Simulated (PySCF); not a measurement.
# CH₅Ge₂NO: core binding energies at several levels of theory

How much do the core binding energies of CH₅Ge₂NO (`N#[C][GeH2][O][GeH3]`) depend on the level of theory, and what does each level cost?

Computed with PySCF 2.14.0, with density-fitted response routines of our own, on a single molecule in the gas phase. Atoms are numbered from 0 throughout.

## Step 1: The starting structure

10 atoms, charge 0, multiplicity 1; geometry from: GFN2-xTB. The atoms were then displaced at random by about 0.01 Å, so the start is not that level's minimum.

Bonds of the start (Å): N0–C1 1.13, C1–Ge2 1.93, Ge2–O3 1.68, O3–Ge4 1.78, Ge2–H5 1.50, Ge2–H6 1.53, Ge4–H7 1.50, Ge4–H8 1.53, Ge4–H9 1.49.

## Step 2: Optimising the geometry at PBE0-D3(BJ)/def2-SVP

Job settings and geometry (Å):

```
{"job": {"xc": "PBE0", "basis": "def2-SVP", "d3": "d3bj", "grid": 1, "shake": 0.01, "kind": "geom"}, "charge": 0, "multiplicity": 1}
N      2.088540     2.396950    -0.359170
C      1.795050     1.306140    -0.416700
Ge     1.307380    -0.558890    -0.502150
O     -0.303560    -0.735120    -0.077310
Ge    -1.845970    -0.121790     0.556900
H      1.453590    -1.038120    -1.911870
H      2.146860    -1.313950     0.525370
H     -2.268930     1.006200    -0.336520
H     -1.590790     0.359320     1.989240
H     -2.731740    -1.321660     0.511150
```

Command:

```
$ OMP_NUM_THREADS=1 python probes_run.py task.json out
```

The driver reads the jobs from task.json and runs them one after another.

Log:

```text
step   0  E = -4323.72745931  max force = 0.074010
step   1  E = -4323.73295674  max force = 0.037212
step   2  E = -4323.73580803  max force = 0.013384
step   3  E = -4323.73640521  max force = 0.004352
step   4  E = -4323.73658307  max force = 0.004637
step   5  E = -4323.73681848  max force = 0.003060
step   6  E = -4323.73685706  max force = 0.000870
step   7  E = -4323.73686934  max force = 0.000380
optimisation converged
```

Run time: 63 s. Hardware: 1 thread of Intel Xeon Platinum 8488C, shared host; peak memory 0.56 GiB.

Along the way:

```csv
step,energy from step 0 (eV),largest force component (eV/Å)
0,0.0000,3.8057
1,-0.1496,1.9135
2,-0.2272,0.6882
3,-0.2434,0.2238
4,-0.2483,0.2384
5,-0.2547,0.1574
6,-0.2557,0.0447
7,-0.2561,0.0195
```

Distances of close pairs at the start and the end, largest changes first:

```csv
bond,before (Å),after (Å),change (Å)
Ge2–O3,1.675,1.756,+0.081
Ge4–H9,1.492,1.534,+0.042
Ge4–H7,1.500,1.538,+0.038
Ge2–H5,1.496,1.530,+0.034
N0–C1,1.131,1.160,+0.029
O3–Ge4,1.777,1.791,+0.014
C1–Ge2,1.930,1.938,+0.009
Ge4–H8,1.532,1.539,+0.007
```

The end geometry stands in the next job.

```csv
at the end point,value
point group (found at 0.08 Å tolerance),C1
"rotational constants (GHz, main isotopes)","3.133, 1.064, 0.811"
dipole moment (D),2.47
```

## Step 3: Core-electron binding energies: SCAN, X2C

Job settings and geometry (Å):

```
{"job": {"kind": "xps"}, "charge": 0, "multiplicity": 1}
N      1.655229     2.346018    -0.253589
C      1.540433     1.197072    -0.361897
Ge     1.281612    -0.717521    -0.517287
O     -0.400154    -1.046128    -0.133539
Ge    -1.695269    -0.013747     0.547585
H      1.564821    -1.109612    -1.969073
H      2.206833    -1.383805     0.505749
H     -1.936585     1.168433    -0.406082
H     -1.253098     0.477126     1.937926
H     -2.915712    -0.939188     0.635280
```

With the program's defaults for keys left out, this is: delta-SCF UKS SCAN, pcX-2 on the ionised atom, pcseg-1 elsewhere, spin-free X2C.

Log:

```text
ground state, core basis on atom 0 (N), 152 functions
  cycle   1  E = -4358.88448901  |g| = 8.09e-01
  cycle   2  E = -4358.05786529  |g| = 2.10e+00
  cycle   3  E = -4359.00925287  |g| = 2.07e-01
  cycle   4  E = -4359.01794812  |g| = 1.15e-01
  cycle   5  E = -4359.01893186  |g| = 9.49e-02
  cycle   6  E = -4359.02098023  |g| = 5.56e-03
  cycle   7  E = -4359.02098750  |g| = 1.98e-03
  cycle   8  E = -4359.02099223  |g| = 4.41e-04
  E(ground) = -4359.28935535 Eh
hole in N 1s of atom 0
  cycle   1  E = -4343.41887283  |g| = 1.84e+00
  cycle   2  E = -4338.42803056  |g| = 2.94e+00
  cycle   3  E = -4343.05818056  |g| = 1.40e+00
  cycle   4  E = -4343.90181786  |g| = 7.27e-01
  cycle   5  E = -4344.08231254  |g| = 3.26e-01
  cycle   6  E = -4344.11850604  |g| = 1.14e-01
  cycle   7  E = -4344.12452802  |g| = 4.43e-02
  cycle   8  E = -4344.12556549  |g| = 1.13e-02
  cycle   9  E = -4344.12574076  |g| = 7.01e-03
  cycle  10  E = -4344.12581999  |g| = 3.48e-03
  cycle  11  E = -4344.12584800  |g| = 1.50e-03
  cycle  12  E = -4344.12584708  |g| = 5.94e-04
  cycle  13  E = -4344.12584548  |g| = 1.15e-04
  E(ion) = -4344.39428209 Eh   <S^2> = 0.8246   hole on atom = 1.000   binding energy = 405.316 eV
ground state, core basis on atom 1 (C), 152 functions
  cycle   1  E = -4359.01203925  |g| = 5.83e-02
  cycle   2  E = -4359.01154528  |g| = 5.08e-02
  cycle   3  E = -4359.01108117  |g| = 6.73e-02
  cycle   4  E = -4359.01211692  |g| = 4.13e-03
  cycle   5  E = -4359.01212432  |g| = 4.56e-04
  E(ground) = -4359.28375445 Eh
hole in C 1s of atom 1
  cycle   1  E = -4347.73366031  |g| = 1.50e+00
  cycle   2  E = -4342.03985849  |g| = 2.78e+00
  cycle   3  E = -4343.77806183  |g| = 1.94e+00
  cycle   4  E = -4347.94001049  |g| = 8.95e-01
  cycle   5  E = -4348.17151474  |g| = 5.05e-01
  cycle   6  E = -4347.22238912  |g| = 9.99e-01
  cycle   7  E = -4348.26785212  |g| = 2.10e-01
  cycle   8  E = -4348.28707833  |g| = 3.52e-02
  cycle   9  E = -4348.28787280  |g| = 1.81e-02
  cycle  10  E = -4348.28818661  |g| = 7.72e-03
  cycle  11  E = -4348.28828020  |g| = 3.68e-03
  cycle  12  E = -4348.28831198  |g| = 2.75e-03
  cycle  13  E = -4348.28833396  |g| = 1.11e-03
  cycle  14  E = -4348.28833194  |g| = 3.20e-04
  E(ion) = -4348.55868381 Eh   <S^2> = 0.8280   hole on atom = 1.000   binding energy = 291.844 eV
ground state, core basis on atom 3 (O), 152 functions
  cycle   1  E = -4359.04165458  |g| = 1.14e-01
  cycle   2  E = -4359.03668063  |g| = 1.74e-01
  cycle   3  E = -4359.04179306  |g| = 6.25e-02
  cycle   4  E = -4359.04228402  |g| = 3.66e-02
  cycle   5  E = -4359.04258596  |g| = 3.33e-03
  cycle   6  E = -4359.04258743  |g| = 4.01e-04
  E(ground) = -4359.30782050 Eh
hole in O 1s of atom 3
  cycle   1  E = -4338.43319403  |g| = 2.24e+00
  cycle   2  E = -4337.71040803  |g| = 2.34e+00
  cycle   3  E = -4339.12092290  |g| = 6.28e-01
  cycle   4  E = -4338.93477868  |g| = 8.20e-01
  cycle   5  E = -4339.28022059  |g| = 1.36e-01
  cycle   6  E = -4339.28841735  |g| = 3.42e-02
  cycle   7  E = -4339.28915070  |g| = 8.54e-03
  cycle   8  E = -4339.28918449  |g| = 2.09e-03
  cycle   9  E = -4339.28918868  |g| = 5.92e-04
  cycle  10  E = -4339.28918779  |g| = 1.65e-04
  E(ion) = -4339.55560499 Eh   <S^2> = 0.7638   hole on atom = 1.000   binding energy = 537.485 eV
```

Run time: 19 s. Hardware: 1 thread of Intel Xeon Platinum 8488C, shared host; peak memory 0.48 GiB.

The holes in one table. −ε is the ground-state orbital energy:

```csv
hole,stands for,environment,ΔSCF (eV),−ε (eV),⟨S²⟩
N1s on N0,N0,nitrile nitrogen,405.32,386.4,0.825
C1s on C1,C1,nitrile carbon,291.84,274.5,0.828
O1s on O3,O3,oxygen bonded to 2 Ge,537.49,516.8,0.764
```

## Step 4: X-ray photoelectron lines: B3LYP, X2C

Settings changed since step 3:

```diff
@@ -1,2 +1,2 @@
-{"job": {"kind": "xps"}, "charge": 0, "multiplicity": 1}
+{"job": {"kind": "xps", "xc": "B3LYP"}, "charge": 0, "multiplicity": 1}
 N      1.655229     2.346018    -0.253589
```

Level: delta-SCF UKS B3LYP, pcX-2 on the ionised atom, pcseg-1 elsewhere, spin-free X2C.

Log:

```text
ground state, core basis on atom 0 (N), 152 functions
  cycle   1  E = -4359.11018181  |g| = 8.70e-01
  cycle   2  E = -4358.38163407  |g| = 2.04e+00
  cycle   3  E = -4359.26241652  |g| = 1.34e-01
  cycle   4  E = -4359.26572713  |g| = 8.57e-02
  cycle   5  E = -4359.26677728  |g| = 5.43e-02
  cycle   6  E = -4359.26742620  |g| = 3.73e-03
  cycle   7  E = -4359.26743317  |g| = 9.79e-04
  cycle   8  E = -4359.26742861  |g| = 1.58e-04
  E(ground) = -4359.27552074 Eh
hole in N 1s of atom 0
  cycle   1  E = -4343.67378525  |g| = 1.85e+00
  cycle   2  E = -4338.99389964  |g| = 2.95e+00
  cycle   3  E = -4343.54703989  |g| = 1.25e+00
  cycle   4  E = -4344.18239578  |g| = 6.80e-01
  cycle   5  E = -4344.35187945  |g| = 2.15e-01
  cycle   6  E = -4344.36743852  |g| = 5.71e-02
  cycle   7  E = -4344.36880667  |g| = 3.16e-02
  cycle   8  E = -4344.36923388  |g| = 4.82e-03
  cycle   9  E = -4344.36926581  |g| = 2.63e-03
  cycle  10  E = -4344.36927447  |g| = 1.18e-03
  cycle  11  E = -4344.36927782  |g| = 5.22e-04
  cycle  12  E = -4344.36928052  |g| = 7.53e-05
  E(ion) = -4344.37733041 Eh   <S^2> = 0.7787   hole on atom = 1.000   binding energy = 405.400 eV
ground state, core basis on atom 1 (C), 152 functions
  cycle   1  E = -4359.26042688  |g| = 5.44e-02
  cycle   2  E = -4359.25869632  |g| = 9.64e-02
  cycle   3  E = -4359.26059528  |g| = 2.37e-02
  cycle   4  E = -4359.26071618  |g| = 3.01e-03
  cycle   5  E = -4359.26071749  |g| = 7.34e-04
  cycle   6  E = -4359.26071804  |g| = 1.01e-04
  E(ground) = -4359.26882029 Eh
hole in C 1s of atom 1
  cycle   1  E = -4347.98519968  |g| = 1.51e+00
  cycle   2  E = -4342.49616852  |g| = 2.77e+00
  cycle   3  E = -4347.70881084  |g| = 1.20e+00
  cycle   4  E = -4348.32411307  |g| = 6.80e-01
  cycle   5  E = -4348.50493401  |g| = 2.42e-01
  cycle   6  E = -4348.51999946  |g| = 1.59e-01
  cycle   7  E = -4348.52990656  |g| = 2.12e-02
  cycle   8  E = -4348.53015537  |g| = 5.84e-03
  cycle   9  E = -4348.53021714  |g| = 3.28e-03
  cycle  10  E = -4348.53025161  |g| = 1.64e-03
  cycle  11  E = -4348.53026635  |g| = 4.39e-04
  E(ion) = -4348.53828982 Eh   <S^2> = 0.7837   hole on atom = 1.000   binding energy = 291.993 eV
ground state, core basis on atom 3 (O), 152 functions
  cycle   1  E = -4359.28817289  |g| = 7.77e-02
  cycle   2  E = -4359.28686897  |g| = 9.67e-02
  cycle   3  E = -4359.28833021  |g| = 3.82e-02
  cycle   4  E = -4359.28856789  |g| = 1.08e-02
  cycle   5  E = -4359.28859272  |g| = 3.47e-03
  cycle   6  E = -4359.28859642  |g| = 2.21e-04
  E(ground) = -4359.29550301 Eh
hole in O 1s of atom 3
  cycle   1  E = -4338.69619950  |g| = 2.25e+00
  cycle   2  E = -4338.18607555  |g| = 2.27e+00
  cycle   3  E = -4339.48352577  |g| = 4.10e-01
  cycle   4  E = -4339.43443201  |g| = 4.88e-01
  cycle   5  E = -4339.54406988  |g| = 7.07e-02
  cycle   6  E = -4339.54615312  |g| = 1.35e-02
  cycle   7  E = -4339.54626513  |g| = 3.02e-03
  cycle   8  E = -4339.54627013  |g| = 5.27e-04
  cycle   9  E = -4339.54627009  |g| = 1.60e-04
  E(ion) = -4339.55276844 Eh   <S^2> = 0.7579   hole on atom = 1.000   binding energy = 537.227 eV
```

Wall time 31 s (1 thread of Intel Xeon Platinum 8488C, shared host); peak memory 0.7 GiB.

The holes in one table. −ε is the ground-state orbital energy:

```csv
hole,stands for,environment,ΔSCF (eV),−ε (eV),⟨S²⟩
N1s on N0,N0,nitrile nitrogen,405.40,390.2,0.779
C1s on C1,C1,nitrile carbon,291.99,277.9,0.784
O1s on O3,O3,oxygen bonded to 2 Ge,537.23,520.9,0.758
```

## Step 5: Core holes by ΔSCF: PBE0, X2C

Settings changed since step 4:

```diff
@@ -1,2 +1,2 @@
-{"job": {"kind": "xps", "xc": "B3LYP"}, "charge": 0, "multiplicity": 1}
+{"job": {"kind": "xps", "xc": "PBE0"}, "charge": 0, "multiplicity": 1}
 N      1.655229     2.346018    -0.253589
```

Level: delta-SCF UKS PBE0, pcX-2 on the ionised atom, pcseg-1 elsewhere, spin-free X2C.

Log:

```text
ground state, core basis on atom 0 (N), 152 functions
  cycle   1  E = -4358.30086900  |g| = 7.98e-01
  cycle   2  E = -4357.81113690  |g| = 1.72e+00
  cycle   3  E = -4358.43196993  |g| = 1.12e-01
  cycle   4  E = -4358.43377264  |g| = 8.24e-02
  cycle   5  E = -4358.43490398  |g| = 3.92e-02
  cycle   6  E = -4358.43525282  |g| = 2.39e-03
  cycle   7  E = -4358.43525852  |g| = 6.63e-04
  cycle   8  E = -4358.43526062  |g| = 1.28e-04
  E(ground) = -4358.44180373 Eh
hole in N 1s of atom 0
  cycle   1  E = -4342.85815065  |g| = 1.85e+00
  cycle   2  E = -4338.65757067  |g| = 2.87e+00
  cycle   3  E = -4342.86564940  |g| = 1.14e+00
  cycle   4  E = -4343.38841541  |g| = 6.43e-01
  cycle   5  E = -4343.54338024  |g| = 1.81e-01
  cycle   6  E = -4343.55491965  |g| = 3.54e-02
  cycle   7  E = -4343.55545780  |g| = 2.53e-02
  cycle   8  E = -4343.55575653  |g| = 5.51e-03
  cycle   9  E = -4343.55580132  |g| = 3.08e-03
  cycle  10  E = -4343.55582588  |g| = 1.40e-03
  cycle  11  E = -4343.55583347  |g| = 4.64e-04
  E(ion) = -4343.56234535 Eh   <S^2> = 0.7893   hole on atom = 1.000   binding energy = 404.891 eV
ground state, core basis on atom 1 (C), 152 functions
  cycle   1  E = -4358.42841569  |g| = 6.97e-02
  cycle   2  E = -4358.42666007  |g| = 9.86e-02
  cycle   3  E = -4358.42848625  |g| = 3.64e-02
  cycle   4  E = -4358.42877302  |g| = 1.11e-03
  cycle   5  E = -4358.42877603  |g| = 4.27e-04
  E(ground) = -4358.43533248 Eh
hole in C 1s of atom 1
  cycle   1  E = -4347.17234463  |g| = 1.51e+00
  cycle   2  E = -4342.03077860  |g| = 2.70e+00
  cycle   3  E = -4347.01602917  |g| = 1.11e+00
  cycle   4  E = -4347.53062631  |g| = 6.49e-01
  cycle   5  E = -4347.69997173  |g| = 2.03e-01
  cycle   6  E = -4347.71116788  |g| = 1.32e-01
  cycle   7  E = -4347.71806239  |g| = 1.90e-02
  cycle   8  E = -4347.71831566  |g| = 6.61e-03
  cycle   9  E = -4347.71842448  |g| = 4.26e-03
  cycle  10  E = -4347.71850869  |g| = 1.89e-03
  cycle  11  E = -4347.71852427  |g| = 3.78e-04
  E(ion) = -4347.72502244 Eh   <S^2> = 0.8022   hole on atom = 1.000   binding energy = 291.442 eV
ground state, core basis on atom 3 (O), 152 functions
  cycle   1  E = -4358.45637775  |g| = 9.80e-02
  cycle   2  E = -4358.45543291  |g| = 8.49e-02
  cycle   3  E = -4358.45618706  |g| = 5.80e-02
  cycle   4  E = -4358.45678421  |g| = 1.08e-02
  cycle   5  E = -4358.45680541  |g| = 3.75e-03
  cycle   6  E = -4358.45680823  |g| = 2.63e-04
  E(ground) = -4358.46223029 Eh
hole in O 1s of atom 3
  cycle   1  E = -4337.87798982  |g| = 2.25e+00
  cycle   2  E = -4337.51351750  |g| = 2.16e+00
  cycle   3  E = -4338.68361812  |g| = 3.65e-01
  cycle   4  E = -4338.66193557  |g| = 3.89e-01
  cycle   5  E = -4338.73048104  |g| = 5.82e-02
  cycle   6  E = -4338.73188030  |g| = 9.65e-03
  cycle   7  E = -4338.73193325  |g| = 2.36e-03
  cycle   8  E = -4338.73193827  |g| = 5.34e-04
  cycle   9  E = -4338.73193834  |g| = 1.47e-04
  E(ion) = -4338.73693081 Eh   <S^2> = 0.7594   hole on atom = 1.000   binding energy = 536.753 eV
```

Wall time 30 s (1 thread of Intel Xeon Platinum 8488C, shared host); peak memory 0.61 GiB.

Binding energies by hole, beside the orbital energy of the ground state; the difference holds orbital relaxation and, for a density functional, its self-interaction error:

```csv
hole,stands for,environment,ΔSCF (eV),−ε (eV),⟨S²⟩
N1s on N0,N0,nitrile nitrogen,404.89,392.0,0.789
C1s on C1,C1,nitrile carbon,291.44,279.3,0.802
O1s on O3,O3,oxygen bonded to 2 Ge,536.75,523.2,0.759
```

## Step 6: Core holes by ΔSCF: PBE, X2C

Settings changed since step 5:

```diff
@@ -1,2 +1,2 @@
-{"job": {"kind": "xps", "xc": "PBE0"}, "charge": 0, "multiplicity": 1}
+{"job": {"kind": "xps", "xc": "PBE"}, "charge": 0, "multiplicity": 1}
 N      1.655229     2.346018    -0.253589
```

Method: delta-SCF UKS PBE, pcX-2 on the ionised atom, pcseg-1 elsewhere, spin-free X2C.

Log:

```text
ground state, core basis on atom 0 (N), 152 functions
  cycle   1  E = -4358.17921588  |g| = 9.07e-01
  cycle   2  E = -4356.68136456  |g| = 2.69e+00
  cycle   3  E = -4358.33142772  |g| = 2.39e-01
  cycle   4  E = -4358.34450507  |g| = 1.21e-01
  cycle   5  E = -4358.34838639  |g| = 3.55e-02
  cycle   6  E = -4358.34858182  |g| = 2.37e-02
  cycle   7  E = -4358.34869950  |g| = 3.60e-03
  cycle   8  E = -4358.34870605  |g| = 5.60e-04
  cycle   9  E = -4358.34870759  |g| = 1.47e-04
  E(ground) = -4358.35768692 Eh
hole in N 1s of atom 0
  cycle   1  E = -4342.78855093  |g| = 1.86e+00
  cycle   2  E = -4337.37267141  |g| = 3.13e+00
  cycle   3  E = -4342.27033743  |g| = 1.51e+00
  cycle   4  E = -4343.19052198  |g| = 8.56e-01
  cycle   5  E = -4343.42156742  |g| = 3.87e-01
  cycle   6  E = -4343.47419378  |g| = 1.63e-01
  cycle   7  E = -4343.48533423  |g| = 5.22e-02
  cycle   8  E = -4343.48652532  |g| = 9.71e-03
  cycle   9  E = -4343.48660785  |g| = 3.67e-03
  cycle  10  E = -4343.48661580  |g| = 9.93e-04
  cycle  11  E = -4343.48661572  |g| = 5.56e-04
  cycle  12  E = -4343.48661672  |g| = 1.60e-04
  E(ion) = -4343.49554825 Eh   <S^2> = 0.7753   hole on atom = 1.000   binding energy = 404.419 eV
ground state, core basis on atom 1 (C), 152 functions
  cycle   1  E = -4358.34117981  |g| = 8.63e-02
  cycle   2  E = -4358.33482033  |g| = 1.77e-01
  cycle   3  E = -4358.34089582  |g| = 6.05e-02
  cycle   4  E = -4358.34169742  |g| = 6.80e-03
  cycle   5  E = -4358.34171240  |g| = 2.21e-03
  cycle   6  E = -4358.34171333  |g| = 4.18e-04
  E(ground) = -4358.35070654 Eh
hole in C 1s of atom 1
  cycle   1  E = -4347.10090482  |g| = 1.52e+00
  cycle   2  E = -4340.90979288  |g| = 2.99e+00
  cycle   3  E = -4343.00641082  |g| = 2.01e+00
  cycle   4  E = -4347.17511395  |g| = 1.06e+00
  cycle   5  E = -4344.38100136  |g| = 2.20e+00
  cycle   6  E = -4347.51587943  |g| = 4.60e-01
  cycle   7  E = -4347.52450456  |g| = 4.34e-01
  cycle   8  E = -4347.61888903  |g| = 2.36e-01
  cycle   9  E = -4347.64546104  |g| = 9.51e-02
  cycle  10  E = -4347.64961541  |g| = 3.60e-02
  cycle  11  E = -4347.65013689  |g| = 1.24e-02
  cycle  12  E = -4347.65020314  |g| = 3.84e-03
  cycle  13  E = -4347.65021362  |g| = 7.22e-04
  cycle  14  E = -4347.65021363  |g| = 2.13e-04
  E(ion) = -4347.65912378 Eh   <S^2> = 0.7785   hole on atom = 1.000   binding energy = 290.933 eV
ground state, core basis on atom 3 (O), 152 functions
  cycle   1  E = -4358.36896074  |g| = 1.24e-01
  cycle   2  E = -4358.36471891  |g| = 1.61e-01
  cycle   3  E = -4358.36782709  |g| = 9.78e-02
  cycle   4  E = -4358.36942572  |g| = 3.06e-02
  cycle   5  E = -4358.36963391  |g| = 7.05e-03
  cycle   6  E = -4358.36963931  |g| = 7.15e-04
  cycle   7  E = -4358.36964358  |g| = 1.76e-04
  E(ground) = -4358.37718150 Eh
hole in O 1s of atom 3
  cycle   1  E = -4337.79878299  |g| = 2.27e+00
  cycle   2  E = -4336.64588476  |g| = 2.62e+00
  cycle   3  E = -4338.39140051  |g| = 7.66e-01
  cycle   4  E = -4338.10766198  |g| = 1.02e+00
  cycle   5  E = -4338.63434232  |g| = 2.03e-01
  cycle   6  E = -4338.65211484  |g| = 5.54e-02
  cycle   7  E = -4338.65399567  |g| = 1.65e-02
  cycle   8  E = -4338.65413216  |g| = 1.99e-03
  cycle   9  E = -4338.65413458  |g| = 6.26e-04
  cycle  10  E = -4338.65413332  |g| = 1.80e-04
  E(ion) = -4338.66112450 Eh   <S^2> = 0.7575   hole on atom = 1.000   binding energy = 536.501 eV
```

It took 13 s on 1 thread of Intel Xeon Platinum 8488C, shared host; peak memory 0.56 GiB.

Binding energies by hole, beside the orbital energy of the ground state; the difference holds orbital relaxation and, for a density functional, its self-interaction error:

```csv
hole,stands for,environment,ΔSCF (eV),−ε (eV),⟨S²⟩
N1s on N0,N0,nitrile nitrogen,404.42,381.0,0.775
C1s on C1,C1,nitrile carbon,290.93,270.0,0.779
O1s on O3,O3,oxygen bonded to 2 Ge,536.50,510.7,0.758
```

## Step 7: Core holes by ΔSCF: HF, X2C

Settings changed since step 6:

```diff
@@ -1,2 +1,2 @@
-{"job": {"kind": "xps", "xc": "PBE"}, "charge": 0, "multiplicity": 1}
+{"job": {"kind": "xps", "xc": "HF"}, "charge": 0, "multiplicity": 1}
 N      1.655229     2.346018    -0.253589
```

With the program's defaults for keys left out, this is: delta-SCF UKS HF, pcX-2 on the ionised atom, pcseg-1 elsewhere, spin-free X2C.

Log:

```text
ground state, core basis on atom 0 (N), 152 functions
  cycle   1  E = -4354.69370389  |g| = 6.97e-01
  cycle   2  E = -4354.75535254  |g| = 5.91e-01
  cycle   3  E = -4354.82540059  |g| = 6.56e-02
  cycle   4  E = -4354.82711362  |g| = 2.95e-02
  cycle   5  E = -4354.82731239  |g| = 8.98e-03
  cycle   6  E = -4354.82733870  |g| = 2.93e-03
  cycle   7  E = -4354.82734162  |g| = 7.08e-04
  cycle   8  E = -4354.82734179  |g| = 1.45e-04
  E(ground) = -4354.82734179 Eh
hole in N 1s of atom 0
  cycle   1  E = -4339.23005598  |g| = 1.82e+00
  cycle   2  E = -4339.48871925  |g| = 1.23e+00
  cycle   3  E = -4339.91032598  |g| = 2.27e-01
  cycle   4  E = -4339.93007632  |g| = 5.66e-02
  cycle   5  E = -4339.93233946  |g| = 2.78e-02
  cycle   6  E = -4339.93428802  |g| = 2.37e-02
  cycle   7  E = -4339.93600394  |g| = 1.96e-02
  cycle   8  E = -4339.93890029  |g| = 1.24e-02
  cycle   9  E = -4339.93935049  |g| = 1.66e-03
  cycle  10  E = -4339.93935779  |g| = 5.15e-04
  cycle  11  E = -4339.93935828  |g| = 2.36e-04
  E(ion) = -4339.93935828 Eh   <S^2> = 1.0127   hole on atom = 1.000   binding energy = 405.123 eV
ground state, core basis on atom 1 (C), 152 functions
  cycle   1  E = -4354.82211655  |g| = 3.48e-02
  cycle   2  E = -4354.82222827  |g| = 2.03e-02
  cycle   3  E = -4354.82230619  |g| = 6.77e-03
  cycle   4  E = -4354.82231615  |g| = 2.89e-04
  E(ground) = -4354.82231615 Eh
hole in C 1s of atom 1
  cycle   1  E = -4343.55196956  |g| = 1.49e+00
  cycle   2  E = -4343.74644351  |g| = 9.97e-01
  cycle   3  E = -4344.05360155  |g| = 3.09e-01
  cycle   4  E = -4344.09033825  |g| = 5.58e-02
  cycle   5  E = -4344.09289669  |g| = 2.88e-02
  cycle   6  E = -4344.09531288  |g| = 2.79e-02
  cycle   7  E = -4344.09740825  |g| = 2.77e-02
  cycle   8  E = -4344.10074396  |g| = 2.68e-02
  cycle   9  E = -4344.09299236  |g| = 8.67e-02
  cycle  10  E = -4344.11017261  |g| = 9.56e-03
  cycle  11  E = -4344.11081470  |g| = 1.66e-03
  cycle  12  E = -4344.11081379  |g| = 1.40e-03
  cycle  13  E = -4344.11082255  |g| = 2.49e-04
  E(ion) = -4344.11082255 Eh   <S^2> = 1.3349   hole on atom = 1.000   binding energy = 291.475 eV
ground state, core basis on atom 3 (O), 152 functions
  cycle   1  E = -4354.85090268  |g| = 4.48e-02
  cycle   2  E = -4354.85114302  |g| = 1.55e-02
  cycle   3  E = -4354.85117802  |g| = 8.35e-03
  cycle   4  E = -4354.85119017  |g| = 9.19e-04
  cycle   5  E = -4354.85119041  |g| = 3.74e-04
  E(ground) = -4354.85119041 Eh
hole in O 1s of atom 3
  cycle   1  E = -4334.27927861  |g| = 2.21e+00
  cycle   2  E = -4334.78814098  |g| = 1.24e+00
  cycle   3  E = -4335.12390834  |g| = 1.03e-01
  cycle   4  E = -4335.12698568  |g| = 2.57e-02
  cycle   5  E = -4335.12734349  |g| = 1.76e-02
  cycle   6  E = -4335.12757107  |g| = 6.39e-03
  cycle   7  E = -4335.12762210  |g| = 1.50e-03
  cycle   8  E = -4335.12762495  |g| = 4.73e-04
  E(ion) = -4335.12762495 Eh   <S^2> = 0.7709   hole on atom = 1.000   binding energy = 536.706 eV
```

It took 20 s on 1 thread of Intel Xeon Platinum 8488C, shared host; peak memory 0.55 GiB.

Binding energies by hole, beside the orbital energy of the ground state; the difference holds orbital relaxation and, for a density functional, its self-interaction error:

```csv
hole,stands for,environment,ΔSCF (eV),−ε (eV),⟨S²⟩
N1s on N0,N0,nitrile nitrogen,405.12 (doubtful),424.4,1.013
C1s on C1,C1,nitrile carbon,291.47 (doubtful),306.7,1.335
O1s on O3,O3,oxygen bonded to 2 Ge,536.71,559.8,0.771
```

Doubtful: the ion did not converge, its hole moved, or its ⟨S²⟩ is well above 0.75.

(Part 1 of 2 ends here.)
